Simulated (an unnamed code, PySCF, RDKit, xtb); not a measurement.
# LiSn2C+: from the formula to a structure, part 2 of 2

Only the formula LiSn2C+ is given (charge +1). Aim: find the structure of lowest free energy at 298.15 K, then its properties.

xtb, the unnamed code and PySCF; isolated molecules. Earlier steps stand in the parts before.

## Step 12: Density, orbitals and dipole (PBE0/def2-TZVPD)

Contents of input.yaml:

```yaml
crystal:
  periodic: [false, false, false]
  atoms:
    - symbol: C
      position_ang: [-0.909054, 1.779796, -0.056635]
    - symbol: Li
      position_ang: [-1.459057, 3.014055, 1.401790]
    - symbol: Sn
      position_ang: [0.991828, 1.939705, -0.827823]
    - symbol: Sn
      position_ang: [-2.260950, 0.387903, -0.741229]
basis:
  gaussian:
    orbitals: def2-TZVPD
total_charge: 1
hamiltonian:
  xc: pbe0
output: {forces: true, orbitals: {seedname: orbitals}}
```

Command:

```console
dft run input.yaml --threads 1 --pin off --max-ram 2610MiB --events-out events.jsonl --progress --plain --runs-dir runs
```

The program printed, shortened:

```text
Warning: RAYON_NUM_THREADS=1 ignored (pool sized by the plan → 1); use --threads N
Functional definition: PBE0
  name "PBE0"
[...]
1315 factors; their error is unknown
[...]
mean field -12897.03377716 eV, -473.9572493870 hartree, gradient 3.8e-5 eV, S^2 0.000000; 0 other end points of the search recorded, 0 dependent functions left out
[...]
reference -12897.03381363 eV, -473.9572507274 hartree; 26, 26 occupied and 140, 140 virtual orbitals, 1315 factors
Total energy: -12897.03381363 eV, -473.9572507274 hartree
Atom 0 at    -0.909054     1.779796    -0.056635 Å, force     0.245500    -0.550928    -0.651016 eV/Å
Atom 1 at    -1.459057     3.014055     1.401790 Å, force     0.015836    -0.035538    -0.041990 eV/Å
Atom 2 at     0.991828     1.939705    -0.827823 Å, force    -1.035135    -0.138261     0.370581 eV/Å
Atom 3 at    -2.260950     0.387903    -0.741229 Å, force     0.773799     0.724727     0.322425 eV/Å
Dipole moment:    -0.378136     0.848575     1.002697 e Å
```

Wall time 9.9 s (1 thread of Arm Neoverse V1, shared host).

## Step 13: Frequencies after a tight-binding relaxation (GFN2-xTB)

Contents of start.xyz:

```xyz
4
c574a
C     -0.909054     1.779796    -0.056635
Li    -1.459057     3.014055     1.401790
Sn     0.991828     1.939705    -0.827823
Sn    -2.260950     0.387903    -0.741229
```

Command:

```console
xtb start.xyz --gfn 2 --ohess tight --chrg 1
```

The program printed, shortened:

```text
* xtb version 6.7.1
[...]
          :  # basis functions                  28          :
[...]
          :  # electrons                        12          :
[...]
          :  Hamiltonian                  GFN2-xTB          :
[...]
          :  net charge                          1          :
          :  unpaired electrons                  0          :
[...]
   *** convergence criteria satisfied after 16 iterations ***
[...]
   *** GEOMETRY OPTIMIZATION CONVERGED AFTER 6 ITERATIONS ***
[...]
   *** convergence criteria satisfied after 3 iterations ***
[...]
         ::                     SUMMARY                     ::
         :::::::::::::::::::::::::::::::::::::::::::::::::::::
         :: total energy              -6.185704291129 Eh    ::
         :: gradient norm              0.000048026797 Eh/a0 ::
         :: HOMO-LUMO gap              2.253219165825 eV    ::
         ::.................................................::
         :: SCC energy                -6.208868837662 Eh    ::
         :: -> isotropic ES            0.102212923401 Eh    ::
         :: -> anisotropic ES         -0.004084158649 Eh    ::
         :: -> anisotropic XC         -0.003252950535 Eh    ::
         :: -> dispersion             -0.003365504058 Eh    ::
         :: repulsion energy           0.023164546534 Eh    ::
         :: add. restraining           0.000000000000 Eh    ::
         :: total charge               1.000000000000 e     ::
         :::::::::::::::::::::::::::::::::::::::::::::::::::::
[...]
         6        2.0000           -0.5033385             -13.6965 (HOMO)
         7                         -0.4205344             -11.4433 (LUMO)
[...]
     #   Z          covCN         q      C6AA      α(0)
     1   6          2.541    -0.318    37.041     9.946
     2   3          1.044     0.687    31.302    17.000
     3  50          1.376     0.315   473.889    47.286
     4  50          1.376     0.315   473.889    47.286
Molecule has the following symmetry elements: (C2) 2*(sigma)
It seems to be the C2v point group
[...]
          | TOTAL ENERGY               -6.185704291058 Eh   |
          | TOTAL ENTHALPY             -6.174594071538 Eh   |
          | TOTAL FREE ENERGY          -6.213537420661 Eh   |
          | GRADIENT NORM               0.000048009462 Eh/α |
[...]
```

## Step 14: Electronic excitations (TD-PBE0/def2-SVPD)

An in-house driver calls PySCF's response routines at TD-PBE0/def2-SVPD; it has no typed input.

The program printed:

```text
coarse grid: 26320 points
cycle   1  E = -472.5056621350  dE = -4.447e+01  |g| = 2.801e+00  |ddm| = 1.252e+01
cycle   2  E = -472.9153416637  dE = -4.097e-01  |g| = 2.241e+00  |ddm| = 1.119e+01
cycle   3  E = -473.6015793736  dE = -6.862e-01  |g| = 8.866e-01  |ddm| = 3.601e+00
cycle   4  E = -473.7925856211  dE = -1.910e-01  |g| = 5.860e-01  |ddm| = 1.348e+00
cycle   5  E = -473.8965964642  dE = -1.040e-01  |g| = 8.944e-02  |ddm| = 5.616e-01
cycle   6  E = -473.8998914682  dE = -3.295e-03  |g| = 2.715e-02  |ddm| = 1.921e-01
cycle   7  E = -473.9001620223  dE = -2.706e-04  |g| = 1.942e-03  |ddm| = 5.369e-02
cycle   8  E = -473.9001641491  dE = -2.127e-06  |g| = 3.451e-04  |ddm| = 4.910e-03
final grid: 50144 points
cycle   9  E = -473.9001400111  dE =  8.520e-08  |g| = 7.443e-04  |ddm| = 1.404e-03
cycle  10  E = -473.9001385799  dE =  1.431e-06  |g| = 2.232e-03  |ddm| = 2.806e-03
cycle  11  E = -473.9001402021  dE = -1.622e-06  |g| = 3.733e-05  |ddm| = 2.042e-03
cycle  12  E = -473.9001402026  dE = -5.376e-10  |g| = 2.542e-05  |ddm| = 1.037e-04
converged SCF energy = -473.9001402026

Static polarisability (au): isotropic 107.826, principal 73.276 85.175 165.025

Singlet excitations
state   eV       nm        f      main configurations
  1   2.7778    446.3   0.00002   H->L+2 0.91, H-1->L 0.08
  2   2.8773    430.9   0.00000   H->L+1 0.99
  3   2.8974    427.9   0.02267   H-1->L 0.91, H->L+2 0.08
  4   2.9039    427.0   0.00917   H->L 0.62, H-1->L+2 0.31
  5   3.1806    389.8   0.00432   H-1->L+1 0.97
  6   3.2042    386.9   0.00229   H-1->L+2 0.57, H-2->L+1 0.29, H->L 0.13
  7   3.2302    383.8   0.00000   H-2->L 0.98
  8   3.6590    338.8   0.00277   H-2->L+2 0.77, H->L+3 0.22

Triplet excitations (Tamm-Dancoff, eV): 2.1653 2.3403 2.4785
```

The roots found:

```
excited state  energy (eV)  strength
            1        2.778    0.0000
            2        2.877    0.0000
            3        2.897    0.0227
            4        2.904    0.0092
            5        3.181    0.0043
            6        3.204    0.0023
            7        3.230    0.0000
            8        3.659    0.0028
```

## Step 15: One electron fewer at the same geometry (PBE0/def2-TZVPD)

input.yaml: that of step 12 with these lines changed.

```diff
@@ -14,5 +14,7 @@
     orbitals: def2-TZVPD
-total_charge: 1
+total_charge: 2
 hamiltonian:
   xc: pbe0
-output: {forces: true, orbitals: {seedname: orbitals}}
+magnetization:
+  spin_polarized: true
+  initial_magnetization: 1
```

Command:

```console
dft run input.yaml --threads 1 --pin off --max-ram 2610MiB --events-out events.jsonl --progress --plain --runs-dir runs
```

The program printed:

```text
Warning: RAYON_NUM_THREADS=1 ignored (pool sized by the plan → 1); use --threads N
[... 2 set-up lines as earlier in the session ...]
  parameter a = 0.25
  parameter kappa = 0.804
  parameter beta = 0.06672455060314922
  exchange = (1 - a)*pbe_x(kappa = kappa, mu = beta*pi^2/3) + a*exact_x
  correlation = pbe_c(beta = beta)
1315 factors; their error is unknown
mean field evaluation 1: about -12829.6889 eV, gradient 1.1e2 eV
mean field evaluation 2: about -12686.2555 eV, gradient 1.3e2 eV
mean field evaluation 4: about -12862.2964 eV, gradient 6.8e1 eV
mean field evaluation 8: about -12884.6848 eV, gradient 2.1e0 eV
mean field evaluation 16: about -12884.8719 eV, gradient 1.5e-3 eV
mean field evaluation 32: about -12885.1446 eV, gradient 1.4e-1 eV
mean field -12885.14487830 eV, -473.5203404125 hartree, gradient 1.4e-5 eV, S^2 0.755207; 4 other end points of the search recorded, 0 dependent functions left out
reference -12885.14491717 eV, -473.5203418409 hartree; 26, 25 occupied and 140, 141 virtual orbitals, 1315 factors
Total energy: -12885.14491717 eV, -473.5203418409 hartree
```

It took 56 s on 1 thread of Arm Neoverse V1, shared host; peak memory 0.73 GiB.

Difference from the parent: 11.89 eV.

## Step 16: One electron more at the same geometry (PBE0/def2-TZVPD)

Contents of input.yaml:

```yaml
crystal:
  periodic: [false, false, false]
  atoms:
    - {symbol: C, position_ang: [-0.909054, 1.779796, -0.056635]}
    - {symbol: Li, position_ang: [-1.459057, 3.014055, 1.401790]}
    - {symbol: Sn, position_ang: [0.991828, 1.939705, -0.827823]}
    - {symbol: Sn, position_ang: [-2.260950, 0.387903, -0.741229]}
basis:
  gaussian:
    orbitals: def2-TZVPD
magnetization:
  spin_polarized: true
  initial_magnetization: 1
hamiltonian:
  xc: {name: PBE0}
scf:
  lower_state_search: off
```

Command:

```console
dft run input.yaml --threads 1 --pin off --max-ram 2610MiB --events-out events.jsonl --progress --plain --runs-dir runs
```

The program printed, shortened:

```text
Warning: RAYON_NUM_THREADS=1 ignored (pool sized by the plan → 1); use --threads N
[... 2 set-up lines as earlier in the session ...]
[...]
1315 factors; their error is unknown
[...]
mean field -12901.91971862 eV, -474.1368044241 hartree, gradient 4.5e-6 eV, S^2 0.817370; 0 other end points of the search recorded, 0 dependent functions left out
reference -12901.91975370 eV, -474.1368057130 hartree; 27, 26 occupied and 139, 140 virtual orbitals, 1315 factors
Total energy: -12901.91975370 eV, -474.1368057130 hartree
Checks for a lower state left out: stability, starts, cluster_reference, orbital_swaps, neighbouring_geometries, increment
```

Wall time 21 s (1 thread of Arm Neoverse V1, shared host); peak memory 0.46 GiB.

Parent less the species with the added electron: 4.89 eV.

## Step 17: The triplet at the same geometry (PBE0/def2-TZVPD)

input.yaml: that of step 16 with these lines changed.

```diff
@@ -10,8 +10,7 @@
     orbitals: def2-TZVPD
+total_charge: 1
 magnetization:
   spin_polarized: true
-  initial_magnetization: 1
+  initial_magnetization: 2
 hamiltonian:
   xc: {name: PBE0}
-scf:
-  lower_state_search: off
```

Command:

```console
dft run input.yaml --threads 1 --pin off --max-ram 2610MiB --events-out events.jsonl --progress --plain --runs-dir runs
```

The program printed, shortened:

```text
Warning: RAYON_NUM_THREADS=1 ignored (pool sized by the plan → 1); use --threads N
[... 2 set-up lines as earlier in the session ...]
[...]
1315 factors; their error is unknown
[...]
mean field -12895.04223524 eV, -473.8840615714 hartree, gradient 6.5e-6 eV, S^2 2.006799; 11 other end points of the search recorded, 0 dependent functions left out
reference -12895.04227373 eV, -473.8840629859 hartree; 27, 25 occupied and 139, 141 virtual orbitals, 1315 factors
Total energy: -12895.04227373 eV, -473.8840629859 hartree
```

Run time: 2.5 min. Hardware: 1 thread of Arm Neoverse V1, shared host; peak memory 0.68 GiB.

It lies 1.99 eV above the singlet.

## Step 18: Stability of the closed-shell solution (PBE0/def2-SVP)

Contents of input.py:

```python
from pyscf import gto, dft

system = gto.Mole()
system.atom = '''
C       -0.909054       1.779796      -0.056635
Li      -1.459057       3.014055       1.401790
Sn       0.991828       1.939705      -0.827823
Sn      -2.260950       0.387903      -0.741229
'''
system.verbose = 3
system.basis = 'def2-svp'
system.charge = 1
system.ecp = {'Sn': 'def2-svp'}
system.max_memory = 1860
system.build()

myscf = dft.RKS(system)
myscf.xc = 'pbe0'
myscf = myscf.density_fit(auxbasis='def2-universal-jkfit')
myscf.max_cycle = 100
myscf.grids.level = 3
myscf.kernel()
if not myscf.converged:
    myscf = myscf.newton().run(myscf.mo_coeff, myscf.mo_occ)

energy = myscf.e_tot
print('E = %.10f Eh' % energy)
mo_i, mo_e, stable_i, stable_e = myscf.stability(internal=True, external=True, return_status=True)
print('stable: internal', stable_i, 'external', stable_e)
```

Command:

```console
OMP_NUM_THREADS=1 python input.py
```

The program printed:

```text
converged SCF energy = -473.896700760061
E = -473.8967007601 Eh
<class 'pyscf.df.df_jk.DFRKS'> wavefunction is stable in the internal stability analysis
<class 'pyscf.df.df_jk.DFRKS'> wavefunction is stable in the real -> complex stability analysis
<class 'pyscf.df.df_jk.DFRKS'> wavefunction is stable in the RHF/RKS -> UHF/UKS stability analysis
stable: internal True external True
```

## Step 19: Outcome

What follows sums up all 2 parts.

| quantity | value |
| --- | --- |
| lowest structure found | [Li][C]([Sn])[Sn] ‡, singlet, C2v |
| next finalist | [Li][Sn+]=[C]=[Sn], singlet, 26.0 kcal/mol higher in G |
| share at equilibrium, among the finalists | 100.0 % |
| funnel | 21 starts, 5 minima at GFN2-xTB, 6 screening runs, 3 relaxed, 3 ranked |
| harmonic wavenumbers, lowest and highest (BLYP-D3(BJ)/def2-SVP) | 90 and 793 cm⁻¹ |
| rotational constants, same geometry | 0.2432, 0.02185, 0.02005 cm⁻¹ |
| HOMO energy (PBE0/def2-TZVPD) | -10.32 eV |
| LUMO energy (PBE0/def2-TZVPD) | -6.42 eV |
| HOMO–LUMO gap (PBE0/def2-TZVPD) | 3.90 eV |
| lowest excitation (TD-PBE0/def2-SVPD) | 2.78 eV (f = 0.000) |
| lowest triplet excitation, same level, Tamm-Dancoff | 2.17 eV |
| vertical ionisation energy | 11.89 eV |
| vertical recombination energy (electron added) | 4.89 eV |
| vertical triplet less singlet | +1.99 eV |

In words: `[Li][C]([Sn])[Sn]` ‡ comes out lowest. Spin-orbit coupling, which matters for elements this heavy, is left out. The search is not exhaustive (a finite list of starts, one conformer a finalist), so a lower isomer can't be ruled out. Bonds to the alkali or alkaline-earth atom are largely ionic, and its place along soft bends is ill-defined.

‡ marks the bonded skeleton alone, with all bonds drawn single: no Lewis structure was assigned that passes a check against the bond lengths.
